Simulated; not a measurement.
**Zr5As4: a short molecular-dynamics run**

A trajectory of Zr5As4, a partly substituted structure with 9 atoms that was not relaxed first: 20 steps of 1.5 fs at constant energy, with velocities drawn for 1200 K.

Method: DFT PBEsol, plane waves, PAW, scalar-relativistic, no spin polarisation.

### 1 Starting point

The cell holds 9 atoms (As4Zr5): a = 3.403 Å, b = 7.358 Å, c = 7.625 Å, α = 90.57°, β = 105.37°, γ = 76.46°.

Structure file:

```xyz
9
Lattice="-0.0497 -0.0583 3.4025 5.1736 -4.9436 1.7135 5.3676 5.0880 -1.8555" Properties=species:S:1:pos:R:3 pbc="T T T"
Zr    5.3814    4.8209    1.3670
As    5.7261   -1.9583    1.6140
As    7.2177    0.6789    0.1609
As    4.6735    2.1480    1.5423
As    2.7254   -0.6519    3.1919
Zr    8.5885   -1.4583    1.4691
Zr    6.8507    3.1480   -0.2500
Zr    2.0832    1.2388    1.7610
Zr    3.9771   -2.8445    3.4427
```

### 2 Molecular dynamics

Input file input.yaml:

```yaml
crystal:
  lattice:
    - [-0.049686, -0.058289, 3.402466]
    - [5.173559, -4.943636, 1.713521]
    - [5.36762, 5.088012, -1.855461]
  atoms:
    - { symbol: Zr, position: [0.924974, 0.027405, 0.984724] }
    - { symbol: As, position: [0.285941, 0.749709, 0.346832] }
    - { symbol: As, position: [0.137334, 0.625658, 0.742907] }
    - { symbol: As, position: [0.693899, 0.230943, 0.654515] }
    - { symbol: As, position: [0.882351, 0.327543, 0.200223] }
    - { symbol: Zr, position: [0.30294, 0.974438, 0.66365] }
    - { symbol: Zr, position: [0.274543, 0.339452, 0.951667] }
    - { symbol: Zr, position: [0.656388, 0.073986, 0.322876] }
    - { symbol: Zr, position: [0.729115, 0.670848, 0.101098] }
kpoints:
  mp_grid: { grid: [5, 2, 2] }
magnetization:
  spin_polarized: false
scf:
  occupations: { method: cold, width: 0.15 }
hamiltonian:
  pseudopotentials: { kind: paw }
  xc: pbesol
basis:
  ecutwfc: 420
md:
  timestep: 1.5
  n_steps: 20
  ensemble: nve
  temperature: 1200.0
  initial_velocities: maxwell_boltzmann
  seed: 929828
```

Command:

```
$ dft run input.yaml --threads 2 --pin off --max-ram 2560MiB --backend cpu --events-out ev --progress --plain --runs-dir out
```

Log, cut to the lines that bear on the results:

```text
Warning: md: disabling space-group detection — thermal motion breaks the input geometry's symmetry, so no spatial operation reduces the k-mesh or symmetrises the density; time reversal is kept, so that k and −k are solved as one point where they differ and the mesh holds both, and exact [...]
Warning: RAYON_NUM_THREADS=2 ignored (pool sized by the plan → 2); use --threads N
[...]
Pseudopotentials: kind: paw
Pseudopotential: Zr, paw, valence charge 12, recommended cutoff 420 eV (normal), Zr.paw
Pseudopotential: As, paw, valence charge 15, recommended cutoff 420 eV (normal), As.paw
Functional definition: PBEsol
[...]
Crystal: 9 atoms, lattice volume = 178.732 Å³
Basis set: ecut = 420 eV, 3515 PW (Γ), exchange–correlation on 48×100×108 points (8 copies of the dense FFT grid, shifted against one another)
Bands: 72, of which v1, the nominal top of the filled ones, is band 60 counted from 1 (59 counted from 0)
Symmetry: 1 space group operations
k-points: 12 of 20 (time reversal used)
[...]
SCF iter   1: F=—  HF=-39899.152407 eV  |F-HF|=—  |Δ(HF+E_count)|=         —  Δρ=6.21e-3  dr2=1.32e-1  ethr=1.77e-3  ⟨swp⟩=5.2  Hψ=3065  notcnv=0
[...]
md step     0: t =     0.00 fs  T =  1200.0 K  F+E_penalty+E_count = -39899.12785791 eV  E_kin = 1.240896 eV  conserved = -39897.88696192 eV  (9 SCF iters)
[...]
md step     5: t =     7.50 fs  T =  1592.6 K  F+E_penalty+E_count = -39899.53446293 eV  E_kin = 1.646908 eV  conserved = -39897.88755492 eV  (3 SCF iters)
[...]
md step     6: t =     9.00 fs  T =  1692.8 K  F+E_penalty+E_count = -39899.63815854 eV  E_kin = 1.750489 eV  conserved = -39897.88767003 eV  (2 SCF iters)
```

### 3 The output, continued

Output, continued, cut to the lines that bear on the results:

```text
SCF iter   1: F=—  HF=-39899.744574 eV  |F-HF|=—  |Δ(HF+E_count)|=         —  Δρ=1.29e-5  dr2=2.21e-7  ethr=4.06e-9  ⟨swp⟩=2.6  Hψ=1793  notcnv=0  defer=42
[...]
md step     7: t =    10.50 fs  T =  1795.6 K  F+E_penalty+E_count = -39899.74457390 eV  E_kin = 1.856798 eV  conserved = -39897.88777614 eV  (3 SCF iters)
[...]
md step    10: t =    15.00 fs  T =  2102.6 K  F+E_penalty+E_count = -39900.06226550 eV  E_kin = 2.174242 eV  conserved = -39897.88802375 eV  (8 SCF iters)
[...]
md step    13: t =    19.50 fs  T =  2377.9 K  F+E_penalty+E_count = -39900.34707652 eV  E_kin = 2.458894 eV  conserved = -39897.88818223 eV  (3 SCF iters)
[...]
md step    16: t =    24.00 fs  T =  2592.7 K  F+E_penalty+E_count = -39900.56934980 eV  E_kin = 2.681048 eV  conserved = -39897.88830154 eV  (3 SCF iters)
[...]
Entropy (-TS):   -0.005640 eV (-0.627 meV/atom)
Fermi energy:    13.889267 eV
Step filling:    the computed levels leave a gap of 0.0093 eV = 0.1 smearing widths at the electron count; against every level under it full and every level over it empty, smearing changes F+E_penalty+E_count by -0.805 meV and its σ→0 estimate by +1.075 meV
[...]
--- Forces (eV/Å), atoms counted from 1 ---
  atom   1  Zr     0.30901674    -0.49753242     1.32926090
  atom   2  As    -0.28942279    -0.14591788     0.95296523
  atom   3  As     1.91650069    -0.61971529    -0.12853603
  atom   4  As     0.70283349     1.16317213     0.04768413
  atom   5  As     0.12332375    -1.68598102    -0.06753904
  atom   6  Zr     0.51894448     1.41799657    -0.53658465
  atom   7  Zr    -0.88216592     0.27550881     0.90384197
  atom   8  Zr    -1.56234168     0.13579333    -1.45040515
[...]
--- MD trajectory: 20 steps, t = 0.0 → 30.0 fs ---
  final state: T = 2750.0 K   F+E_penalty+E_count = -39900.73214139 eV   E_kin = 2.843769 eV
  conserved energy: peak-to-peak 1.411e-3 eV (1.567e-4 eV/atom) over 30.0 fs
```

Wall time 1.9 min (2 threads of Arm Neoverse V1, shared host); peak memory 0.57 GiB.

### 4 What the atoms did

One step in 2; energies are changes from step 0; msd is the mean square displacement from the start, the centre of mass held:

```csv
time (fs),T (K),potential energy change (meV/atom),total energy change (meV/atom),msd Zr (Å²),msd As (Å²)
0.0,1200,0.0,0.00,0.000,0.000
3.0,1327,-14.7,-0.02,0.000,0.000
6.0,1497,-34.2,-0.05,0.001,0.001
9.0,1693,-56.7,-0.08,0.003,0.002
12.0,1899,-80.4,-0.10,0.006,0.004
15.0,2103,-103.8,-0.12,0.011,0.007
18.0,2292,-125.6,-0.13,0.016,0.011
21.0,2457,-144.6,-0.14,0.023,0.015
24.0,2593,-160.2,-0.15,0.030,0.021
27.0,2692,-171.5,-0.15,0.040,0.028
30.0,2750,-178.3,-0.16,0.050,0.035
```

time (fs), T (K) and a bar:
```
      0.0       1200 
      1.5       1258 #
      3.0       1327 ##
      4.5       1408 ####
      6.0       1497 ######
      7.5       1593 ########
      9.0       1693 ##########
     10.5       1796 ############
     12.0       1899 ##############
     13.5       2002 ################
     15.0       2103 #################
     16.5       2199 ###################
     18.0       2292 #####################
     19.5       2378 #######################
     21.0       2457 ########################
     22.5       2529 ##########################
     24.0       2593 ###########################
     25.5       2647 ############################
     27.0       2692 #############################
     28.5       2726 ##############################
     30.0       2750 ##############################
```

### 5 Positions and forces

Positions (Å) and forces (eV/Å):

```xyz
9
Lattice="-0.050 -0.058 3.402 5.174 -4.944 1.714 5.368 5.088 -1.855" Properties=species:S:1:pos:R:3:forces:R:3 pbc="T T T" time_fs=3.0 T=1327 dE=-0.1321
Zr    5.375    4.836    1.360   -1.415    1.768    1.261
As    5.735   -1.974    1.609    2.173   -0.562    1.262
As    7.210    0.682    0.157    2.123   -1.250    0.076
As    4.668    2.136    1.532    1.875   -1.075   -0.639
As    2.726   -0.641    3.196    2.009    1.266    2.523
Zr    8.576   -1.454    1.482   -2.319    2.945    0.505
Zr    6.846    3.146   -0.264   -2.318   -2.736   -1.771
Zr    2.107    1.238    1.771   -0.666    1.816   -2.246
Zr    3.980   -2.851    3.454   -1.462   -2.173   -0.971
9
Lattice="-0.050 -0.058 3.402 5.174 -4.944 1.714 5.368 5.088 -1.855" Properties=species:S:1:pos:R:3:forces:R:3 pbc="T T T" time_fs=7.5 T=1593 dE=-0.4066
Zr    5.363    4.863    1.351   -1.213    1.390    1.336
As    5.752   -2.000    1.604    2.090   -0.491    1.357
As    7.204    0.685    0.150    2.159   -1.278    0.098
As    4.664    2.115    1.515    1.767   -0.600   -0.323
As    2.731   -0.621    3.207    1.772    0.511    2.194
Zr    8.554   -1.443    1.503   -1.901    2.851    0.096
Zr    6.834    3.138   -0.289   -2.121   -2.212   -1.284
Zr    2.141    1.241    1.782   -0.948    1.753   -2.339
Zr    3.981   -2.864    3.470   -1.606   -1.924   -1.135
9
Lattice="-0.050 -0.058 3.402 5.174 -4.944 1.714 5.368 5.088 -1.855" Properties=species:S:1:pos:R:3:forces:R:3 pbc="T T T" time_fs=12.0 T=1899 dE=-0.7240
Zr    5.349    4.892    1.345   -0.932    0.993    1.392
As    5.776   -2.027    1.602    1.844   -0.431    1.369
As    7.203    0.684    0.144    2.182   -1.280    0.106
As    4.665    2.093    1.498    1.622   -0.127   -0.081
As    2.741   -0.600    3.224    1.434   -0.193    1.765
Zr    8.527   -1.425    1.524   -1.443    2.679   -0.237
Zr    6.818    3.125   -0.316   -1.887   -1.612   -0.752
Zr    2.173    1.248    1.788   -1.204    1.580   -2.337
Zr    3.978   -2.881    3.483   -1.616   -1.607   -1.224
9
Lattice="-0.050 -0.058 3.402 5.174 -4.944 1.714 5.368 5.088 -1.855" Properties=species:S:1:pos:R:3:forces:R:3 pbc="T T T" time_fs=15.0 T=2103 dE=-0.9344
Zr    5.338    4.913    1.342   -0.721    0.732    1.419
As    5.794   -2.045    1.603    1.593   -0.392    1.336
As    7.206    0.682    0.140    2.186   -1.256    0.101
As    4.668    2.078    1.486    1.508    0.168    0.029
As    2.750   -0.587    3.238    1.185   -0.597    1.449
Zr    8.508   -1.410    1.538   -1.125    2.526   -0.398
Zr    6.805    3.115   -0.336   -1.727   -1.214   -0.410
Zr    2.193    1.254    1.790   -1.346    1.404   -2.282
Zr    3.975   -2.894    3.491   -1.553   -1.371   -1.244
9
Lattice="-0.050 -0.058 3.402 5.174 -4.944 1.714 5.368 5.088 -1.855" Properties=species:S:1:pos:R:3:forces:R:3 pbc="T T T" time_fs=18.0 T=2292 dE=-1.1300
Zr    5.327    4.935    1.341   -0.503    0.482    1.433
As    5.814   -2.064    1.605    1.284   -0.349    1.277
As    7.211    0.678    0.136    2.175   -1.204    0.086
As    4.672    2.063    1.474    1.379    0.437    0.098
As    2.760   -0.574    3.254    0.936   -0.936    1.125
Zr    8.488   -1.393    1.551   -0.799    2.347   -0.507
Zr    6.790    3.103   -0.355   -1.571   -0.842   -0.094
Zr    2.212    1.261    1.789   -1.456    1.189   -2.181
Zr    3.970   -2.909    3.497   -1.445   -1.124   -1.237
9
Lattice="-0.050 -0.058 3.402 5.174 -4.944 1.714 5.368 5.088 -1.855" Properties=species:S:1:pos:R:3:forces:R:3 pbc="T T T" time_fs=22.5 T=2529 dE=-1.3758
Zr    5.309    4.968    1.342   -0.181    0.120    1.422
As    5.846   -2.093    1.612    0.739   -0.281    1.160
As    7.224    0.670    0.131    2.122   -1.060    0.038
As    4.682    2.042    1.456    1.155    0.780    0.127
As    2.777   -0.556    3.280    0.591   -1.320    0.645
Zr    8.455   -1.363    1.570   -0.298    2.039   -0.579
Zr    6.765    3.085   -0.385   -1.343   -0.354    0.328
Zr    2.238    1.275    1.784   -1.557    0.814   -1.951
Zr    3.960   -2.933    3.504   -1.229   -0.738   -1.190
9
Lattice="-0.050 -0.058 3.402 5.174 -4.944 1.714 5.368 5.088 -1.855" Properties=species:S:1:pos:R:3:forces:R:3 pbc="T T T" time_fs=27.0 T=2692 dE=-1.5439
Zr    5.291    5.001    1.346    0.122   -0.249    1.373
As    5.881   -2.123    1.621    0.130   -0.205    1.032
As    7.242    0.659    0.125    2.017   -0.827   -0.047
As    4.695    2.023    1.439    0.894    1.039    0.091
As    2.796   -0.542    3.307    0.296   -1.574    0.200
Zr    8.423   -1.328    1.588    0.202    1.686   -0.568
Zr    6.737    3.065   -0.414   -1.086    0.049    0.694
Zr    2.260    1.290    1.774   -1.586    0.409   -1.661
Zr    3.947   -2.958    3.508   -0.990   -0.329   -1.114
9
Lattice="-0.050 -0.058 3.402 5.174 -4.944 1.714 5.368 5.088 -1.855" Properties=species:S:1:pos:R:3:forces:R:3 pbc="T T T" time_fs=30.0 T=2750 dE=-1.6043
Zr    5.278    5.023    1.351    0.309   -0.498    1.329
As    5.904   -2.143    1.629   -0.289   -0.146    0.953
As    7.257    0.650    0.121    1.917   -0.620   -0.129
As    4.705    2.011    1.428    0.703    1.163    0.048
As    2.809   -0.535    3.326    0.123   -1.686   -0.068
Zr    8.401   -1.303    1.600    0.519    1.418   -0.537
Zr    6.718    3.052   -0.432   -0.882    0.276    0.904
Zr    2.273    1.300    1.766   -1.562    0.136   -1.450
Zr    3.938   -2.976    3.510   -0.837   -0.043   -1.051
```

### 6 Results

```
                             quantity                             value
                               length                20 steps of 1.5 fs
     temperature, first and last step                   1200 and 2750 K
             temperature, second half  mean 2488 K, from 2103 to 2750 K
        potential energy, second half      -148 meV/atom from the start
   largest change of the total energy                     0.16 meV/atom
mean square displacement, second half             Zr 0.028, As 0.019 Å²
```

**Reading.** The temperature starts at 1200 K and averages 2488 K in the second half, where it still rises, from 2103 to 2750 K; the start was no minimum (force components up to 3.0 eV/Å), and the potential energy that it sheds (148 meV/atom) turns into motion. The total energy strays from its start by at most 0.16 meV/atom, under 0.1 % of the mean kinetic energy, which is good for a step of 1.5 fs. The farthest move is 0.28 Å, against a mean nearest distance of 2.5 Å at the start: no atom has changed site so far. A run of 30 fs with 9 atoms shows the motion but fixes no equilibrium value.
